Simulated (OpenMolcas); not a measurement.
**Pm³⁺ among point charges: CASSCF levels and susceptibility**

How does a field of 12 point charges split the states of Pm³⁺, and what χT follows?

The numbers are computed with OpenMolcas 26.06 (state-averaged CASSCF, spin-orbit coupling by RASSI with atomic mean-field integrals), except any that are marked as measured or tabulated.

### Step 1. Starting point

- Species: Pm³⁺ (promethium, Z = 61, 58 electrons)
- Basis: ANO-RCC-VDZP [7s6p4d2f1g], 68 functions
- Scalar Hamiltonian: DKH2, point nucleus
- Inactive shells: 1s 2s 2p 3s 3p 3d 4s 4p 4d 5s 5p
- Active space: 4 electrons in 7 orbitals (4f)
- Some configurations of this space: 4f⁴
- Orbitals: optimised for the highest spin of each parity, averaged over all roots

The outer shells:

4f4
```
4f [↑ ][↑ ][↑ ][↑ ][  ][  ][  ]
```

The ion sits among 12 point charges of -1 e arranged as a cuboctahedron (Oh), 3.19 Å from the ion.

Each step is its own input file, run in one work folder so that later steps find the files of earlier ones. Labels, J, g values, rates, χT and fits are worked out afterwards by a script from the matrices that RASSI stores. The input lists half of the charges; inversion (Group=XYZ) makes the rest.

### Step 2. GATEWAY and SEWARD: basis and integrals

Contents of a.inp:

```
&GATEWAY
Coord
1

Pm 0.0 0.0 0.0
Basis=ANO-RCC-VDZP
Group=XYZ
NoMove
AngMom=0.0 0.0 0.0
AMFI
XField
6 Angstrom 0
2.255671 2.255671 0.000000 -1.000000
2.255671 -2.255671 0.000000 -1.000000
0.000000 2.255671 2.255671 -1.000000
0.000000 2.255671 -2.255671 -1.000000
2.255671 0.000000 2.255671 -1.000000
2.255671 0.000000 -2.255671 -1.000000
&SEWARD
```

Started as:

```sh
> OMP_NUM_THREADS=1 MOLCAS_MEM=2252 MOLCAS_PROJECT=a pymolcas a.inp > a.log
```

The log of the run:

```text
Basis set label: PM.ANO-RCC...7S6P4D2F1G.

      Electronic valence basis set:
      ------------------
      Associated Effective Charge  61.000000 au
      Associated Actual Charge     61.000000 au
      Nuclear Model: Point charge

      Shell  nPrim  nBasis  Cartesian Spherical Contaminant
         s      25       7        X
         p      22       6        X
         d      15       4                 X
         f      11       2                 X
         g       4       1                 X
                  Relativistic Douglas-Kroll-Hess integrals:
                    - DKH order of Hamiltonian: 2
                    - DKH order of Properties : 0
                  Atomic mean-field integrals
```

### Step 3. Reference wave functions, quintets of even parity, 35 roots

Contents of a.inp:

```
&RASSCF
FileOrb=start.orb
Symmetry=1
Spin=5
nActEl=4 0 0
Inactive=15 12
Ras2=0 7
CIRoot=35 35 1
SDav=35
CIMx=300
Iter=120 100
PrWF=0.3
OrbListing=Nothing
MaxOrb=0
>>> COPY $Project.JobIph JOB001
```

start.orb holds the contracted functions of the basis, ordered by shell, or the orbitals of the step before.

The log of the run (excerpt; [...] marks lines left out):

```text
[...]
      Number of active orbitals                  7
[...]
      Spin quantum number                      2.0
[...]
      Active orbitals                            0   7
[...]
      Number of CSFs                            35
      Number of root(s) required                35
[...]
      Convergence after  8 iterations
[...]
      Natural orbitals and occupation numbers for root  1
      sym 2:   1.000000   0.165392   0.165392   0.834608   0.165392   0.834608   0.834608
      Natural orbitals and occupation numbers for root  2
      sym 2:   0.127563   0.875861   0.640980   0.938403   0.417432   0.609669   0.390092
      Natural orbitals and occupation numbers for root  3
      sym 2:   0.928853   0.639442   0.130796   0.366938   0.672210   0.884534   0.377228
::    RASSCF root number  1 Total energy: -10016.86981263
::    RASSCF root number  2 Total energy: -10016.86976456
::    RASSCF root number  3 Total energy: -10016.86976456
[...]
::    RASSCF root number 27 Total energy: -10016.76091883
::    RASSCF root number 28 Total energy: -10016.76091883
::    RASSCF root number 29 Total energy: -10016.76091883
::    RASSCF root number 30 Total energy: -10016.76081025
```

### Step 4. CASSCF: triplets of even parity, 162 roots

Contents of a.inp:

```
&RASSCF
FileOrb=start.orb
Symmetry=1
Spin=3
nActEl=4 0 0
Inactive=15 12
Ras2=0 7
CIRoot=162 162 1
SDav=210
CIMx=300
Iter=120 100
PrWF=0.3
OrbListing=Nothing
MaxOrb=0
CIOnly
>>> COPY $Project.JobIph JOB002
```

Started as:

```sh
> OMP_NUM_THREADS=1 MOLCAS_MEM=2252 MOLCAS_PROJECT=a pymolcas a.inp > a.log
```

The log of the run (excerpt; [...] marks lines left out):

```text
[...]
      Number of active orbitals                  7
[...]
      Spin quantum number                      1.0
[...]
      Active orbitals                            0   7
[...]
      Number of CSFs                           210
      Number of root(s) required               162
[...]
      Natural orbitals and occupation numbers for root  1
      sym 2:   0.583697   0.557482   0.595486   0.566624   0.560415   0.573527   0.562769
      Natural orbitals and occupation numbers for root  2
      sym 2:   0.556430   0.573599   0.562663   0.560007   0.595706   0.586634   0.564960
      Natural orbitals and occupation numbers for root  3
      sym 2:   0.558462   0.573343   0.560799   0.581194   0.563427   0.567659   0.595115
::    RASSCF root number  1 Total energy: -10016.78713816
::    RASSCF root number  2 Total energy: -10016.78713816
::    RASSCF root number  3 Total energy: -10016.78713816
[...]
::    RASSCF root number 27 Total energy: -10016.75545852
::    RASSCF root number 28 Total energy: -10016.75545852
::    RASSCF root number 29 Total energy: -10016.75544624
::    RASSCF root number 30 Total energy: -10016.75544624
```

CIOnly: the orbitals of an earlier block are kept, and only the CI is solved.

### Step 5. Reference wave functions, singlets of even parity, 162 roots

Contents of a.inp:

```
&RASSCF
FileOrb=start.orb
Symmetry=1
Spin=1
nActEl=4 0 0
Inactive=15 12
Ras2=0 7
CIRoot=162 162 1
SDav=196
CIMx=300
Iter=120 100
PrWF=0.3
OrbListing=Nothing
MaxOrb=0
CIOnly
>>> COPY $Project.JobIph JOB003
```

The log of the run (excerpt; [...] marks lines left out):

```text
[...]
      Number of active orbitals                  7
[...]
      Spin quantum number                      0.0
[...]
      Active orbitals                            0   7
[...]
      Number of CSFs                           196
      Number of root(s) required               162
[...]
      Natural orbitals and occupation numbers for root  1
      sym 2:   0.215214   0.885991   0.419988   0.708184   0.354794   0.693457   0.722373
      Natural orbitals and occupation numbers for root  2
      sym 2:   0.885991   0.417392   0.211108   0.694305   0.362114   0.707206   0.721886
      Natural orbitals and occupation numbers for root  3
      sym 2:   0.885989   0.345356   0.368523   0.731319   0.263443   0.729401   0.675968
::    RASSCF root number  1 Total energy: -10016.73671201
::    RASSCF root number  2 Total energy: -10016.73671201
::    RASSCF root number  3 Total energy: -10016.73671201
[...]
::    RASSCF root number 27 Total energy: -10016.71001829
::    RASSCF root number 28 Total energy: -10016.71001829
::    RASSCF root number 29 Total energy: -10016.70988183
::    RASSCF root number 30 Total energy: -10016.70988183
```

CIOnly: the orbitals of an earlier block are kept, and only the CI is solved.

### Step 6. RASSI: spin-orbit coupling between the states

Contents of a.inp:

```
&RASSI
NrOfJobIphs=3 33 106 31
1 2 3 4 5 6 7 8 9 10 11 12 13 14 15 16 17 18 19 20 21 22 23 24 25 26 27
28 29 30 31 32 33
1 2 3 4 5 6 7 8 9 10 11 12 13 14 15 16 17 18 19 20 21 22 23 24 25 26 27
28 29 30 31 32 33 34 35 36 37 38 39 40 41 42 43 44 45 46 47 48 49 50 51
52 53 54 55 56 57 58 59 60 61 62 63 64 65 66 67 68 69 70 71 72 73 74 75
76 77 78 79 80 81 82 83 84 85 86 87 88 89 90 91 92 93 94 95 96 97 98 99
100 101 102 103 104 105 106
1 2 3 4 5 6 7 8 9 10 11 12 13 14 15 16 17 18 19 20 21 22 23 24 25 26 27
28 29 30 31
IphNames
JOB001
JOB002
JOB003
EJob
SpinOrbit
DIPRint=1.0
SOCoupling=1000.0
Subsets=2
Property=9
'ANGMOM' 1 'ANGMOM' 2 'ANGMOM' 3 'MLTPL  1' 1 'MLTPL  1' 2 'MLTPL  1' 3
'AMFI' 1 'AMFI' 2 'AMFI' 3
SOProperty=3
'ANGMOM' 1 'ANGMOM' 2 'ANGMOM' 3
```

The log of the run (excerpt; [...] marks lines left out):

```text
SPIN-FREE ENERGIES:
  (Shifted by EMIN (a.u.) =     -10016.8698126345)
 SF State       Relative EMIN(au)   Rel lowest level(eV)    D:o, cm**(-1)      L_eff
     1             0.0000000000        0.0000000000              0.0000         6.0
     2             0.0000480711        0.0013080823             10.5504         6.0
     3             0.0000480711        0.0013080823             10.5504         6.0
     4             0.0000480711        0.0013080823             10.5504         6.0
     5             0.0000885402        0.0024093023             19.4323         6.0
     6             0.0000885402        0.0024093023             19.4323         6.0
     7             0.0001621057        0.0044111217             35.5781         6.0
     8             0.0001621057        0.0044111217             35.5781         6.0
     9             0.0001621057        0.0044111217             35.5781         6.0
    10             0.0001725008        0.0046939852             37.8595         6.0
[...]
Eigenvalues of complex Hamiltonian:
   -----------------------------------
  (Shifted by EMIN (a.u.) =     -10016.8698126345)
 SO State       Relative EMIN(au)   Rel lowest level(eV)    D:o, cm**(-1)     J-value
     1            -0.0197832961        0.0000000000              0.0000         3.5
     2            -0.0197832961        0.0000000001              0.0000         2.8
     3            -0.0197728340        0.0002846870              2.2962         1.6
     4            -0.0197728340        0.0002846869              2.2962         3.8
     5            -0.0197728340        0.0002846871              2.2962         3.8
     6            -0.0197578022        0.0006937231              5.5953         3.2
     7            -0.0196965287        0.0023610607             19.0432         3.0
     8            -0.0196965287        0.0023610607             19.0432         3.5
     9            -0.0196965287        0.0023610607             19.0432         3.0
    10            -0.0125863123        0.1958399058           1579.5554         4.3
    11            -0.0125863123        0.1958399057           1579.5554         3.6
[...]
```

These steps took 60 s in all on 1 thread of Arm Neoverse V2, shared host.

States without spin-orbit coupling:

```
  state  degeneracy  E (cm-1)  free-ion L (%)
    5A2           1         0         I (100)
    5T2           3        11         I (100)
     5E           2        19         I (100)
    5T1           3        36         I (100)
    5A1           1        38         I (100)
    5T2           3        42         I (100)
    5T1           3     15197         F (100)
    5A1           1     15210         S (100)
    5T2           3     15218         F (100)
    5A2           1     15227         F (100)
    3T1           3     18145         K (100)
     3E           2     18146         K (100)
    3T2           3     18147         K (100)
    3A2           1     18147         K (100)
triplet           6     18151         K (100)
    3T1           3     23183         H (100)
    3T2           3     23186         H (100)
     3E           2     23213         H (100)
    3T1           3     23216         H (100)
    5T2           3     23866         G (100)
     5E           2     23882         G (100)
    5T1           3     23899         G (100)
    5A1           1     23923         G (100)
     3E           2     25098         G (100)
```

With spin-orbit coupling:

```json
{"E (cm-1)": "0.0", "Degeneracy": "2", "Label": "E", "2S+1": "5", "J": "4.00", "abs mJ (%)": "2 (50)"}
{"E (cm-1)": "2.3", "Degeneracy": "3", "Label": "T1", "2S+1": "5", "J": "4.00", "abs mJ (%)": "1 (58)"}
{"E (cm-1)": "5.6", "Degeneracy": "1", "Label": "A1", "2S+1": "5", "J": "4.00", "abs mJ (%)": "0 (58)"}
{"E (cm-1)": "19.0", "Degeneracy": "3", "Label": "T2", "2S+1": "5", "J": "4.00", "abs mJ (%)": "3 (58)"}
{"E (cm-1)": "1580", "Degeneracy": "3", "Label": "T1", "2S+1": "5", "J": "5.00", "abs mJ (%)": "5 (34)"}
{"E (cm-1)": "1585", "Degeneracy": "3", "Label": "T2", "2S+1": "5", "J": "5.00", "abs mJ (%)": "2 (33)"}
{"E (cm-1)": "1588", "Degeneracy": "2", "Label": "E", "2S+1": "5", "J": "5.00", "abs mJ (%)": "2 (50)"}
{"E (cm-1)": "1590", "Degeneracy": "3", "Label": "T1", "2S+1": "5", "J": "5.00", "abs mJ (%)": "3 (59)"}
{"E (cm-1)": "3334", "Degeneracy": "2", "Label": "E", "2S+1": "5", "J": "6.00", "abs mJ (%)": "0 (44)"}
{"E (cm-1)": "3335", "Degeneracy": "3", "Label": "T2", "2S+1": "5", "J": "6.00", "abs mJ (%)": "1 (52)"}
{"E (cm-1)": "3339", "Degeneracy": "1", "Label": "A2", "2S+1": "5", "J": "6.00", "abs mJ (%)": "2 (69)"}
{"E (cm-1)": "3342", "Degeneracy": "3", "Label": "T2", "2S+1": "5", "J": "6.00", "abs mJ (%)": "3 (33)"}
{"E (cm-1)": "3343", "Degeneracy": "3", "Label": "T1", "2S+1": "5", "J": "6.00", "abs mJ (%)": "4 (33)"}
{"E (cm-1)": "3344", "Degeneracy": "1", "Label": "A1", "2S+1": "5", "J": "6.00", "abs mJ (%)": "4 (87)"}
{"E (cm-1)": "5209", "Degeneracy": "3", "Label": "T1", "2S+1": "5", "J": "7.00", "abs mJ (%)": "7 (34)"}
{"E (cm-1)": "5209", "Degeneracy": "3", "Label": "T2", "2S+1": "5", "J": "7.00", "abs mJ (%)": "2 (33)"}
{"E (cm-1)": "5217", "Degeneracy": "1", "Label": "A2", "2S+1": "5", "J": "7.00", "abs mJ (%)": "2 (54)"}
{"E (cm-1)": "5218", "Degeneracy": "3", "Label": "T2", "2S+1": "5", "J": "7.00", "abs mJ (%)": "3 (45)"}
{"E (cm-1)": "5219", "Degeneracy": "2", "Label": "E", "2S+1": "5", "J": "7.00", "abs mJ (%)": "4 (50)"}
{"E (cm-1)": "5221", "Degeneracy": "3", "Label": "T1", "2S+1": "5", "J": "7.00", "abs mJ (%)": "5 (55)"}
{"E (cm-1)": "7162", "Degeneracy": "2", "Label": "E", "2S+1": "5", "J": "8.00", "abs mJ (%)": "2 (50)"}
{"E (cm-1)": "7163", "Degeneracy": "3", "Label": "T1", "2S+1": "5", "J": "8.00", "abs mJ (%)": "1 (35)"}
{"E (cm-1)": "7167", "Degeneracy": "1", "Label": "A1", "2S+1": "5", "J": "8.00", "abs mJ (%)": "0 (52)"}
{"E (cm-1)": "7180", "Degeneracy": "3", "Label": "T1", "2S+1": "5", "J": "8.00", "abs mJ (%)": "4 (31)"}
```

The table of states holds 24 of 68 computed; the rest, higher up, is left out.

Powder χT (cm³ K/mol): 0.57 at 2 K, 0.74 at 5 K, 0.83 at 10 K, 0.89 at 20 K, 0.92 at 50 K, 0.94 at 100 K, 0.95 at 150 K, 0.97 at 200 K, 0.99 at 250 K, 1.00 at 300 K.

Stevens parameters of the J = 4 multiplet, 19 cm⁻¹ wide (cm⁻¹): B40 = -5.984e-03, B44 = -2.992e-02, B60 = -7.829e-05, B64 = 1.644e-03.

Orbitals of the lowest block (energies include the constant potential of the surroundings):

```
shell     space  energy (hartree)  mean occupation  ⟨r²⟩ (bohr²)
   1s  inactive        -1665.9740            2.000      0.000698
   2s  inactive         -274.5203            2.000        0.0115
   2p  inactive         -245.3062            6.000       0.00920
   3s  inactive          -61.0405            2.000        0.0769
   3p  inactive          -51.6126            6.000        0.0769
   3d  inactive          -38.4682           10.000        0.0653
   4s  inactive          -12.2681            2.000         0.396
   4p  inactive           -9.0559            6.000         0.445
   4d  inactive           -4.3457           10.000         0.547
   4f      RAS2                              4.000          1.01
   5s  inactive           -0.9391            2.000          2.34
   5p  inactive           -0.0353            6.000          2.99
```

### Step 7. Summary of results

| quantity | value |
| --- | --- |
| method | CASSCF |
| spin-free ground state | 5A2, 1-fold in its orbital part |
| first state of the same spin within the active space | 5T2 at 10.6 cm⁻¹ |
| lowest level | 2-fold E, g = 0.00, 0.00, 0.00 |
| next level | 2.3 cm⁻¹ |
| χT at 300 K | 1.00 cm³ K/mol |
| effective moment at 300 K | 2.83 μB |

The spin-free ground state (5A2) comes to 100 % from free-ion I terms and keeps the highest spin of the shell. The triplets, singlets rest on orbitals optimised for another spin in at least one step, which raises them against the optimised states. Not all states of the active space went into the spin-orbit step. High states of lower spin are left out of the spin-orbit mixing, and CASSCF puts spin-flip levels too high. Point charges carry no covalency, so the field is a model and not that of real ligands.
